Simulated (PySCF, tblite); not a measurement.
**C₄H₁₁BO₂Si: geometry, infrared bands and NMR shifts**

Wanted: the infrared bands and NMR shifts of C₄H₁₁BO₂Si (`C[Si@H](B(O)O)C1CC1`), by calculation.

Computed with tblite 0.8.0 and PySCF 2.14.0, with density-fitted response routines of our own, on a single molecule in the gas phase. Atoms are numbered from 0 throughout.

**1. The starting structure**

19 atoms, charge 0, multiplicity 1; geometry from: force field or distance geometry start.

Bonds of the start (Å): C0–Si1 1.84, Si1–B2 1.96, B2–O3 1.45, B2–O4 1.45, Si1–C5 1.84, C5–C6 1.50, C6–C7 1.52, C7–C5 1.48, C0–H8 1.10, C0–H9 1.11, C0–H10 1.11, Si1–H11 1.49, O3–H12 1.00, O4–H13 0.98, C5–H14 1.12, C6–H15 1.13, C6–H16 1.10, C7–H17 1.10, C7–H18 1.12.

**2. Optimising the geometry with GFN2-xTB**

Job settings and geometry (Å):

```
{"job": {"kind": "relax", "xc": "GFN2-xTB", "basis": "xTB"}, "charge": 0, "multiplicity": 1}
C      0.995700     1.503100    -1.126800
Si     0.644400     0.479100     0.361000
B      1.834400    -1.079100     0.473300
O      2.176400    -1.495200     1.822200
O      2.076100    -1.945800    -0.660300
C     -1.115400     0.009000     0.615400
C     -2.229500     0.696600    -0.111500
C     -1.888600    -0.759600    -0.387700
H      0.075600     1.877700    -1.606600
H      1.588400     2.405900    -0.851000
H      1.575200     0.954900    -1.901800
H      1.008700     1.309700     1.539900
H      2.193100    -0.655500     2.372700
H      1.654600    -2.820400    -0.530000
H     -1.356000    -0.252700     1.677500
H     -3.137600     0.861400     0.542900
H     -1.984800     1.444600    -0.873100
H     -1.494800    -1.017500    -1.380200
H     -2.625700    -1.507000     0.016500
```

Run with:

```sh
OMP_NUM_THREADS=1 python probes_run.py task.json out
```

This one command runs all jobs of the session in turn.

Log:

```text
step      E/eV     max force
  0    -687.25021    2.580
  1    -687.68575    1.550
  2    -687.83451    0.801
  3    -687.88953    0.788
  4    -687.98064    0.782
  5    -688.04359    0.844
  6    -688.15098    1.307
  7    -688.22574    0.916
  8    -688.30577    0.575
  9    -688.34115    0.715
 10    -688.35920    1.088
 11    -688.38798    0.450
 12    -688.40257    0.224
 13    -688.41345    0.245
 14    -688.42570    0.262
 15    -688.43294    0.201
 16    -688.43738    0.134
 17    -688.44113    0.161
 18    -688.44497    0.143
 19    -688.44794    0.131
 20    -688.45042    0.123
 21    -688.45290    0.145
 22    -688.45534    0.139
 23    -688.45706    0.079
 24    -688.45806    0.084
 25    -688.45897    0.082
 26    -688.46028    0.117
 27    -688.46193    0.129
 28    -688.46340    0.094
 29    -688.46434    0.062
 30    -688.46504    0.057
 31    -688.46582    0.091
 32    -688.46672    0.098
 33    -688.46759    0.065
 34    -688.46833    0.070
 35    -688.46903    0.061
 36    -688.46990    0.104
 37    -688.47100    0.122
 38    -688.47218    0.094
 39    -688.47321    0.077
 40    -688.47403    0.064
 41    -688.47477    0.088
 42    -688.47554    0.089
 43    -688.47633    0.079
 44    -688.47702    0.078
 45    -688.47761    0.059
 46    -688.47821    0.065
 47    -688.47886    0.067
 48    -688.47949    0.073
 49    -688.48002    0.057
 50    -688.48051    0.064
 51    -688.48105    0.075
 52    -688.48171    0.078
 53    -688.48243    0.096
 54    -688.48315    0.080
 55    -688.48384    0.074
 56    -688.48454    0.078
 57    -688.48512    0.057
 58    -688.48553    0.052
 59    -688.48586    0.054
 60    -688.48628    0.068
 61    -688.48692    0.083
 62    -688.48776    0.078
 63    -688.48855    0.070
 64    -688.48925    0.058
 65    -688.48994    0.067
 66    -688.49091    0.080
 67    -688.49192    0.101
 68    -688.49313    0.083
 69    -688.49402    0.089
 70    -688.49518    0.092
 71    -688.49617    0.090
 72    -688.49764    0.095
 73    -688.49842    0.062
 74    -688.49901    0.062
 75    -688.49947    0.066
 76    -688.50036    0.094
 77    -688.50114    0.088
 78    -688.50188    0.070
 79    -688.50248    0.067
 80    -688.50305    0.066
 81    -688.50364    0.055
 82    -688.50423    0.049
 83    -688.50477    0.059
 84    -688.50532    0.093
 85    -688.50598    0.098
 86    -688.50700    0.070
 87    -688.50789    0.052
 88    -688.50847    0.050
 89    -688.50893    0.052
 90    -688.50945    0.054
 91    -688.50997    0.081
 92    -688.51051    0.059
 93    -688.51097    0.057
 94    -688.51145    0.047
 95    -688.51174    0.042
 96    -688.51234    0.040
 97    -688.51265    0.031
 98    -688.51285    0.035
 99    -688.51303    0.047
100    -688.51331    0.038
101    -688.51389    0.042
102    -688.51431    0.043
103    -688.51456    0.045
104    -688.51481    0.038
105    -688.51507    0.030
106    -688.51532    0.034
107    -688.51552    0.032
108    -688.51566    0.027
109    -688.51581    0.039
110    -688.51600    0.028
111    -688.51623    0.023
112    -688.51634    0.019
113    -688.51637    0.014
114    -688.51641    0.012
115    -688.51645    0.012
116    -688.51648    0.012
117    -688.51650    0.009
```

Step by step: (not every step is listed)

| step | energy from step 0 (eV) | largest force (eV/Å) |
| --- | --- | --- |
| 0 | 0.0000 | 2.5800 |
| 1 | -0.4355 | 1.5499 |
| 2 | -0.5843 | 0.8006 |
| 3 | -0.6393 | 0.7883 |
| 4 | -0.7304 | 0.7823 |
| 5 | -0.7934 | 0.8443 |
| 6 | -0.9008 | 1.3073 |
| 7 | -0.9755 | 0.9165 |
| 8 | -1.0556 | 0.5750 |
| 18 | -1.1948 | 0.1430 |
| 28 | -1.2132 | 0.0942 |
| 38 | -1.2220 | 0.0938 |
| 48 | -1.2293 | 0.0728 |
| 58 | -1.2353 | 0.0519 |
| 68 | -1.2429 | 0.0828 |
| 78 | -1.2517 | 0.0703 |
| 88 | -1.2583 | 0.0497 |
| 98 | -1.2626 | 0.0354 |
| 108 | -1.2654 | 0.0266 |
| 112 | -1.2661 | 0.0194 |
| 113 | -1.2662 | 0.0140 |
| 114 | -1.2662 | 0.0117 |
| 115 | -1.2662 | 0.0117 |
| 116 | -1.2663 | 0.0116 |
| 117 | -1.2663 | 0.0095 |

Close pairs (by a distance rule), those that changed most:

| bond | before (Å) | after (Å) | change (Å) |
| --- | --- | --- | --- |
| B2–O4 | 1.447 | 1.349 | -0.098 |
| B2–O3 | 1.452 | 1.367 | -0.086 |
| C0–Si1 | 1.840 | 1.907 | +0.067 |
| Si1–C5 | 1.839 | 1.901 | +0.062 |
| C6–H15 | 1.131 | 1.081 | -0.051 |
| O3–H12 | 1.004 | 0.955 | -0.050 |
| C7–H18 | 1.125 | 1.081 | -0.044 |
| C5–H14 | 1.120 | 1.085 | -0.035 |

The end geometry stands in the next job.

**3. Vibrational analysis with GFN2-xTB**

Job settings and geometry (Å):

```
{"job": {"kind": "ir", "xc": "GFN2-xTB", "basis": "xTB"}, "charge": 0, "multiplicity": 1}
C      0.871516     1.394822    -1.191272
Si     0.625075     0.449454     0.446968
B      1.807111    -1.133074     0.611732
O      2.468018    -1.507526     1.747963
O      2.002255    -1.916931    -0.468576
C     -1.212432    -0.000735     0.634930
C     -2.297004     0.769836    -0.062188
C     -1.974809    -0.618193    -0.505100
H      0.250963     2.283691    -1.245269
H      1.905119     1.708521    -1.304731
H      0.631209     0.765451    -2.043005
H      0.856260     1.446720     1.533705
H      2.348872    -0.966138     2.525186
H      2.586186    -2.665015    -0.322309
H     -1.489128    -0.377508     1.614499
H     -3.226133     0.940185     0.462428
H     -2.011144     1.587331    -0.704576
H     -1.468306    -0.746826    -1.449764
H     -2.683430    -1.404815    -0.288083
```

Log:

```text
mode    cm-1     km/mol
  1     -19.6      0.07
  2      12.5      1.41
  3      74.5      0.01
  4      94.5      0.73
  5     121.4      0.47
  6     162.9      0.66
  7     225.2      3.89
  8     257.2      2.25
  9     326.1     16.48
 10     359.9     24.08
 11     437.8      6.24
 12     549.7      6.80
 13     562.1     60.84
 14     615.6     31.08
 15     638.0     47.68
 16     671.2    174.90
 17     679.3    189.42
 18     751.3    112.57
 19     808.0     17.48
 20     814.0    111.77
 21     825.0    137.18
 22     845.7     26.91
 23     954.7     91.12
 24     960.8      3.55
 25     968.7    172.60
 26    1003.3     31.49
 27    1018.7     11.55
 28    1067.7      1.75
 29    1069.1      0.30
 30    1112.0      0.18
 31    1160.9      0.38
 32    1196.7    375.42
 33    1247.2      4.12
 34    1259.5    173.49
 35    1345.6      8.56
 36    1364.1      6.16
 37    1448.1      0.21
 38    1482.9      0.38
 39    1492.5      1.93
 40    1494.3      0.64
 41    2025.1    470.11
 42    3010.9     40.86
 43    3036.9     39.70
 44    3041.0     12.83
 45    3043.5     25.31
 46    3070.2     22.05
 47    3077.3     37.04
 48    3089.1     41.96
 49    3107.1     53.63
 50    3564.0      8.55
 51    3663.7     12.07
```

Which atoms move in the most intense modes:

| cm⁻¹ | km/mol | atoms |
| --- | --- | --- |
| 671 | 174.9 | H13 71 %, O4 10 % |
| 679 | 189.4 | H11 62 %, Si1 11 % |
| 751 | 112.6 | Si1 39 %, C0 38 % |
| 825 | 137.2 | H8 42 %, H10 16 %, C0 16 % |
| 969 | 172.6 | H12 48 %, O4 24 %, H13 16 % |
| 1197 | 375.4 | B2 65 %, O3 21 % |
| 1260 | 173.5 | B2 65 %, O4 22 % |
| 2025 | 470.1 | H11 97 % |

**4. NMR shieldings: PBE0/pcSseg-1**

The job, as its differences from that of step 3:

```diff
@@ -1,2 +1,2 @@
-{"job": {"kind": "ir", "xc": "GFN2-xTB", "basis": "xTB"}, "charge": 0, "multiplicity": 1}
+{"job": {"kind": "nmr", "xc": "PBE0", "basis": "pcSseg-1"}, "charge": 0, "multiplicity": 1}
 C      0.871516     1.394822    -1.191272
```

Level: GIAO PBE0/pcSseg-1 NMR shielding, non-relativistic, gas phase.

Log:

```text
coarse grid: 16048 points
cycle   1  E = -623.1379454417  dE =  9.792e-01  |g| = 9.197e-01  |ddm| = 3.818e+00
cycle   2  E = -623.0013559542  dE =  1.366e-01  |g| = 1.266e+00  |ddm| = 1.453e+00
cycle   3  E = -623.3011751550  dE = -2.998e-01  |g| = 8.108e-02  |ddm| = 8.842e-01
cycle   4  E = -623.3024133432  dE = -1.238e-03  |g| = 3.271e-02  |ddm| = 8.703e-02
cycle   5  E = -623.3026522830  dE = -2.389e-04  |g| = 8.248e-03  |ddm| = 3.094e-02
cycle   6  E = -623.3026673315  dE = -1.505e-05  |g| = 2.431e-03  |ddm| = 9.399e-03
cycle   7  E = -623.3026685408  dE = -1.209e-06  |g| = 6.703e-04  |ddm| = 2.356e-03
final grid: 149480 points
cycle   8  E = -623.3672417109  dE = -4.851e-05  |g| = 9.780e-03  |ddm| = 2.958e-02
cycle   9  E = -623.3672273312  dE =  1.438e-05  |g| = 1.287e-02  |ddm| = 1.675e-02
cycle  10  E = -623.3672633675  dE = -3.604e-05  |g| = 8.558e-04  |ddm| = 9.851e-03
cycle  11  E = -623.3672634955  dE = -1.279e-07  |g| = 2.967e-04  |ddm| = 8.752e-04
cycle  12  E = -623.3672635105  dE = -1.505e-08  |g| = 9.326e-05  |ddm| = 2.610e-04
cycle  13  E = -623.3672635121  dE = -1.628e-09  |g| = 2.603e-05  |ddm| = 8.867e-05
cycle  14  E = -623.3672635122  dE = -1.110e-10  |g| = 9.039e-06  |ddm| = 2.546e-05
converged SCF energy = -623.3672635122

GIAO shielding tensors (ppm)
atom      isotropic    diamagn.    paramagn.     s11        s22        s33       span
  0 C      198.438     254.192     -55.754    194.636    198.492    202.186      7.550
  1 Si     400.771     882.391    -481.620    374.712    409.844    417.758     43.046
  2 B       70.042     199.331    -129.289     48.314     64.860     96.951     48.637
  3 O      174.796     386.045    -211.249     18.331    248.273    257.783    239.452
  4 O      194.037     387.524    -193.487     75.469    237.432    269.211    193.743
  5 C      191.801     253.356     -61.555    161.543    184.126    229.734     68.191
  6 C      183.813     254.706     -70.892    157.658    177.182    216.600     58.942
  7 C      184.647     252.019     -67.373    158.600    177.877    217.463     58.864
  8 H       31.917      31.497       0.420     26.188     30.525     39.039     12.851
  9 H       31.856      30.110       1.745     26.900     28.626     40.041     13.141
 10 H       32.011      32.469      -0.458     27.482     30.292     38.259     10.776
 11 H       27.509      30.724      -3.215     24.649     25.075     32.803      8.154
 12 H       26.865      32.365      -5.501     21.635     24.137     34.822     13.187
 13 H       27.026      29.421      -2.396     21.966     22.135     36.976     15.010
 14 H       32.080      32.683      -0.603     24.449     28.668     43.125     18.676
 15 H       31.158      30.761       0.397     24.890     26.489     42.095     17.205
 16 H       31.528      32.965      -1.438     24.279     30.364     39.940     15.662
 17 H       31.534      32.854      -1.321     25.071     29.772     39.758     14.688
 18 H       31.166      30.905       0.261     25.242     26.376     41.881     16.640
```

Run time: 63 s. Hardware: 1 thread of Arm Neoverse N1, shared host; peak memory 0.81 GiB.

Shifts follow as δ = σ(reference) − σ, with reference shieldings (ppm) from runs at the same level and on the same kind of geometry: 1H TMS 31.72, 13C TMS 186.9, 29Si TMS 349.2, 17O H2O 336.1, 11B BF3·OEt2 100.1. The references are single molecules in the gas phase, so shifts against H2O, NH3, PH3, H3PO4 or CFCl3 are not on the usual liquid scales and can be off by tens of ppm. Atoms listed in one row are averaged.

| atoms | environment | σ (ppm) | δ (ppm) | δ scaled to CDCl3 |
| --- | --- | --- | --- | --- |
| C6 | three-membered-ring carbon | 183.8 | 3.1 | 1.1 |
| C7 | three-membered-ring carbon | 184.6 | 2.3 | 0.3 |
| C5 | three-membered-ring carbon | 191.8 | -4.9 | -6.7 |
| C0 | methyl carbon bonded to Si | 198.4 | -11.5 | -13.2 |
| H12, H13 | hydrogen on an oxygen bonded to B | 26.95 | 4.77 | – |
| H11 | hydrogen on a silicon bonded to 2 C, B | 27.51 | 4.21 | – |
| H15 | hydrogen on a three-membered-ring carbon | 31.16 | 0.56 | 0.63 |
| H18 | hydrogen on a three-membered-ring carbon | 31.17 | 0.55 | 0.62 |
| H16 | hydrogen on a three-membered-ring carbon | 31.53 | 0.19 | 0.28 |
| H17 | hydrogen on a three-membered-ring carbon | 31.53 | 0.18 | 0.28 |
| H8, H9, H10 | hydrogen on a methyl carbon bonded to Si | 31.93 | -0.21 | -0.09 |
| H14 | hydrogen on a three-membered-ring carbon | 32.08 | -0.36 | -0.24 |
| Si1 | silicon bonded to 2 C, B, H | 400.8 | -51.6 | – |
| B2 | boron bonded to 2 O, Si | 70.0 | 30.0 | – |
| O3, O4 | oxygen bonded to B, H | 184.4 | 151.7 | – |

The scaled column applies a straight-line fit of computed shieldings to shifts measured in CDCl3 (root-mean-square error 0.16 ppm for H, 1.9 ppm for C).

Charges from the same density, by scheme (e):

| atoms | Mulliken | IAO | Hirshfeld | ESP fit |
| --- | --- | --- | --- | --- |
| C0 | -0.64 | -0.70 | -0.21 | -0.46 |
| Si1 | 0.61 | 0.72 | 0.29 | 0.39 |
| B2 | 0.32 | 0.26 | 0.16 | 0.47 |
| O3, O4 | -0.41 | -0.54 | -0.26 | -0.66 |
| C5 | -0.54 | -0.40 | -0.13 | -0.27 |
| C6 | -0.20 | -0.28 | -0.09 | -0.24 |
| C7 | -0.21 | -0.28 | -0.09 | -0.34 |

Mayer bond orders: C0–Si1 0.96, Si1–B2 0.92, B2–O3 1.17, B2–O4 1.25, Si1–C5 0.85, C5–C6 0.96, C6–C7 0.97, C7–C5 0.96.

Ring of atoms C5, C6, C7: NICS(0) -45.5, NICS(1) -8.8, NICS(1)zz -25.2 ppm (means of both faces).

In rings of three or four atoms NICS is ruled by the nearby σ bonds, so it says little on aromaticity.

**5. Results**

| quantity | value |
| --- | --- |
| strongest single infrared mode (GFN2-xTB) | 2025 cm⁻¹, 470 km/mol |
| zero-point energy (GFN2-xTB) | 93.2 kcal/mol |
| 13C shifts against TMS (PBE0/pcSseg-1) | 3.1, 2.3, -4.9, -11.5 ppm |
| 1H shifts against TMS (PBE0/pcSseg-1, means over atoms taken as alike) | 4.77, 4.21, 0.56, 0.55, 0.19, 0.18, -0.21, -0.36 ppm |
| 29Si shifts against TMS (PBE0/pcSseg-1) | -51.6 ppm |
| 11B shifts against BF3·OEt2 (PBE0/pcSseg-1) | 30.0 ppm |
| 17O shifts against H2O (PBE0/pcSseg-1, means over atoms taken as alike) | 151.7 ppm |

What this shows: The optimisation took 117 steps and gained 1.266 eV; among the close pairs (by a distance rule), B2–O4 changed most, from 1.447 to 1.349 Å. The lowest mode is slightly imaginary (20i cm⁻¹), a soft motion within the noise of the Hessian, so the minimum is not strictly shown. The strongest single mode, at 2025 cm⁻¹, moves mainly H11. GFN2-xTB is a fitted tight-binding method: band positions and strengths are rough. Its intensities can rank the bands wrongly. At PBE0/pcSseg-1: Shielding is most anisotropic at O3, O4 (span 217 ppm, paramagnetic term -202 ppm).
